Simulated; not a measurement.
# PC: from a guess to a relaxed structure, part 3 of 3

Where does this trial cell of PC go when cell and atoms are let free?

DFT PBE, scalar-relativistic, plane waves, PAW. The steps go on from the part before.

## 5. Spin check on a coarse mesh

input.yaml reads:

```yaml
crystal:
  lattice:
    - [0.0, 2.0808160019, 2.0808160019]
    - [2.0808160019, 0.0, 2.0808160019]
    - [2.0808160019, 2.0808160019, 0.0]
  atoms:
    - { symbol: P, position: [0.0, 0.0, 0.0] }
    - { symbol: C, position: [0.5, 0.5, 0.5], spin: 1.0 }
basis:
  ecutwfc: 420
kpoints:
  mp_grid: { grid: [8, 8, 8] }
hamiltonian:
  xc: pbe
scf:
  occupations: { method: gaussian, width: 0.1 }
  lower_state_search: "off"
output:
  forces: true
  stress: true
  eigenvalues: true
  populations: true
magnetization:
  spin_polarized: true
```

Started as:

```
$ dft run input.yaml --threads 1 --pin off --max-ram 2560MiB --backend cpu --events-out ev --progress --plain --runs-dir out
```

Output, shortened:

```text
[...]
SCF converged after 14 iterations
Magnetization: -0.0000 μB (4.5000 up, 4.5000 down)
Absolute magnetization: 0.0000 μB (∫|ρ↑−ρ↓|, with the PAW one-centre terms)
Spin contamination: 0.0000 ħ² per cell (⟨S²⟩ above its minimum at these occupations)
Per-site moments (μB) at R_I (Å): [(-1.257734534632063e-7, 0.8583366007837501), (-5.475432662322288e-7, 0.8583366007837501)]
Free energy (F): -1004.159149 eV
[...]
        0.000000       0.819451       0.000000
       -0.000000       0.000000       0.819451
  P = ⅓ Tr σ = 0.8195 GPa (8.195 kbar)
--- Band table (eV; the first three rows and the last of 58) ---
  k-point 0 ↑: bands = ["-5.5009", "12.2458", "12.2458", "12.2458", "16.4462", "21.7077", "21.7077", "21.7077", "21.7848"]
[...]
--- Löwdin populations: 2 sites ---
  site symbol       q [e]    m [muB]
     0      P      4.0520    -0.0000
     1      C      4.8138    -0.0000
  spilling = 0.014905 (of n_electrons = 9.000000)
```

Run time: 1.4 s. Hardware: 1 thread of Arm Neoverse V2, shared host; peak memory 0.24 GiB.

By site:

| atom | Löwdin electrons |
| --- | --- |
| P1 | 4.05 |
| C2 | 4.81 |

The same cell is solved with trial moments on C. The largest site moment that stays is 0.00 μB and the cell's total 0.00 μB. The workflow keeps spin only above 0.25 μB on a site, so the next run goes without spin.

## 6. Relaxation on the finer mesh

The end of the coarse run is made exact in the group found at a tolerance of 0.06 Å and reduced to its primitive cell.

input.yaml reads:

```yaml
crystal:
  lattice:
    - [0.0, 2.0808160019, 2.0808160019]
    - [2.0808160019, 0.0, 2.0808160019]
    - [2.0808160019, 2.0808160019, 0.0]
  atoms:
    - { symbol: P, position: [0.0, 0.0, 0.0] }
    - { symbol: C, position: [0.5, 0.5, 0.5] }
basis:
  ecutwfc: 420
kpoints:
  mp_grid: { grid: [22, 22, 22] }
hamiltonian:
  xc: pbe
scf:
  occupations: { method: gaussian, width: 0.1 }
output:
  forces: true
  stress: true
  eigenvalues: true
  write_density: true
  write_potential: true
  elf: true
  volumetric_format: npy
relax:
  adjacent_minimum: "off"
  f_tol: 0.01
  max_steps: 80
  cell: { stress_tol: 0.05 }
```

Started as:

```
$ dft run input.yaml --threads 1 --pin off --max-ram 2560MiB --backend cpu --events-out ev --progress --plain --runs-dir out
```

Output, shortened:

```text
Warning: RAYON_NUM_THREADS=1 ignored (pool sized by the plan → 1); use --threads N
[...]
[... 4 set-up lines as earlier in the session ...]
[...]
Crystal: 2 atoms, lattice volume = 18.019 Å³
[...]
  F+E_penalty+E_count = -1004.18877285 eV   max|allowed force component| = 9.368e-31 eV/Å   (the final SCF, on the basis selected at the relaxed cell)
  cell:  # Å, volume = 18.0518 Å³
    - [-2.496732296118839e-33, 2.082077960868921, 2.082077960868921]
    - [2.082077960868921, -2.3056558448852547e-33, 2.082077960868921]
    - [2.082077960868921, 2.082077960868921, -1.7706417814312178e-33]
  atoms:
    - { symbol: P, position: [1.783640405307346e-35, -1.5908144155444635e-35, -1.5908144155448147e-35] }
    - { symbol: C, position: [0.5, 0.5, 0.5] }
```

Wall time 15 s (1 thread of Arm Neoverse V2, shared host); peak memory 0.35 GiB.

Relaxation path:

```csv
step,energy from step 1 (eV/cell),largest force component (eV/Å),pressure (GPa),volume (Å³)
1,0.0000,0.0000,0.41,18.02
2,0.0000,0.0000,0.19,18.04
3,0.0000,0.0000,0.00,18.05
4,0.0000,0.0000,0.01,18.05
```

Step 1 is the start. Step 4 repeats the geometry before it on a plane-wave basis chosen anew for that cell, so its energy need not be comparable with the rows above.

Lengths and angles in the start's conventional setting:

|  | before | after | change |
| --- | --- | --- | --- |
| a (Å) | 4.162 | 4.164 | +0.1 % |
| b (Å) | 4.162 | 4.164 | +0.1 % |
| c (Å) | 4.162 | 4.164 | +0.1 % |
| volume (Å³/atom) | 9.01 | 9.03 | +0.2 % |
| shortest distance (Å) | 2.081 | 2.082 | +0.1 % |
| space group (0.01 Å) | Fm-3m | Fm-3m | same |

Forces and stress were held to the start's 48 operations: a distortion of lower symmetry was not tested.

Axes a, b and c in the maps are those of this run's conventional cell (a, b, c = 4.164, 4.164, 4.164 Å).

Density in a lattice plane of the grid's cell (edges 4.16 and 4.16 Å, at 0.000 of the third edge), which holds P and C.

Ten even steps from '0' (0.03 e/Å³) to '9' (1.69 e/Å³):
```
012343345799999754334321
223333234578987543233332
443322222356665322222334
443221112234443221112234
433211111233433211111233
443221112234443221112234
665322222334443322222356
987543233332223333234578
999754334321012343345799
999764444310001344446799
999754334321012343345799
987543233332223333234578
665322222334443322222356
443221112234443221112234
433211111233433211111233
443221112234443221112234
443322222356665322222334
223333234578987543233332
012343345799999754334321
001344446799999764444310
```
Columns run along the first of these edges and rows up along the second, over one cell in 24 and 20 even steps from the bottom left corner. Atoms in the plane (fractional): P at (0.00, 0.00), P at (0.50, 0.50), C at (0.00, 0.50), C at (0.50, 0.00).

ELF in the same plane.

Ten even steps from '0' (0.00) to '9' (0.84):
```
001699999863136899999610
234787778887678887778743
888765556889998865556788
998653234689998643235689
998642224689998642224689
998643235689998653234689
998865556788888765556889
678887778743234787778887
136899999610001699999863
015899999610001699999851
136899999610001699999863
678887778743234787778887
998865556788888765556889
998643235689998653234689
998642224689998642224689
998653234689998643235689
888765556889998865556788
234787778887678887778743
001699999863136899999610
001699999851015899999610
```
Columns run along the first of these edges and rows up along the second, over one cell in 24 and 20 even steps from the bottom left corner. Atoms in the plane (fractional): P at (0.00, 0.00), P at (0.50, 0.50), C at (0.00, 0.50), C at (0.50, 0.00).

Both are smooth fields of the valence electrons: close to the nuclei they are not physical.

The highest ELF values outside the cores: 0.85 on the P–C line, 0.8 Å from P; 0.82 on the C–P line, 0.8 Å from C.

## 7. Changed: same input

Changes to input.yaml since step 6:

```diff
@@ -18,8 +18,4 @@
   forces: true
+  eigenvalues: true
   stress: true
-  eigenvalues: true
-  write_density: true
-  write_potential: true
-  elf: true
-  volumetric_format: npy
 relax:
```

Started as:

```
$ dft run input.yaml --threads 1 --pin off --max-ram 2560MiB --backend cpu --events-out ev --progress --plain --runs-dir out
```

Output, shortened:

```text
Warning: RAYON_NUM_THREADS=1 ignored (pool sized by the plan → 1); use --threads N
[...]
[... 4 set-up lines as earlier in the session ...]
[...]
Crystal: 2 atoms, lattice volume = 18.019 Å³
[...]
  cell:  # Å, volume = 18.0518 Å³
    - [3.92953822309849e-34, 2.0820779626591968, 2.0820779626591968]
    - [2.0820779626591968, 3.757836874260498e-34, 2.0820779626591968]
    - [2.0820779626591968, 2.0820779626591968, 8.086228529499404e-35]
  atoms:
    - { symbol: P, position: [1.976466395069833e-35, -2.603150861798811e-35, -1.1569559385778632e-35] }
    - { symbol: C, position: [0.49999999999999994, 0.49999999999999994, 0.49999999999999994] }
```

It took 15 s on 1 thread of Arm Neoverse V2, shared host; peak memory 0.34 GiB.

| run | ending | energy change | pressure (GPa) | gap (eV) | force (eV/Å) | cycles | time |
| --- | --- | --- | --- | --- | --- | --- | --- |
| step 6 | converged | 0 | 0.0 | 0.00 | 0.00 | - | 15 s |
| variant | converged | 0.0 meV/atom | 0.0 | 0.00 | 0.00 | - | 15 s |

Energy and cycle count are those of the reference, so the change (incidental keys) left the result and the number of cycles as they were.

## 8. Results

What follows sums up all 3 parts. Changes of volume or cell count from the first structure of part 1.

| quantity | value |
| --- | --- |
| symmetry at the end (tolerance 0.05 Å) | space group Fm-3m (No. 225) |
| conventional cell | a = 4.164 Å, b = 4.164 Å, c = 4.164 Å, α = 90.00°, β = 90.00°, γ = 90.00° |
| volume | 9.03 Å³/atom |
| energy over the elements, black P | +1.22 eV/atom |
| gap on the mesh | none (metal) |

In words: The space group Fm-3m (No. 225) is kept, and the volume per atom shrinks by 44.0 % from the first guess. The formation energy is positive, so the separate elements lie lower. No finished test with a distortion of lower symmetry is shown, so the end may be a saddle point. Other magnetic orders were not searched.
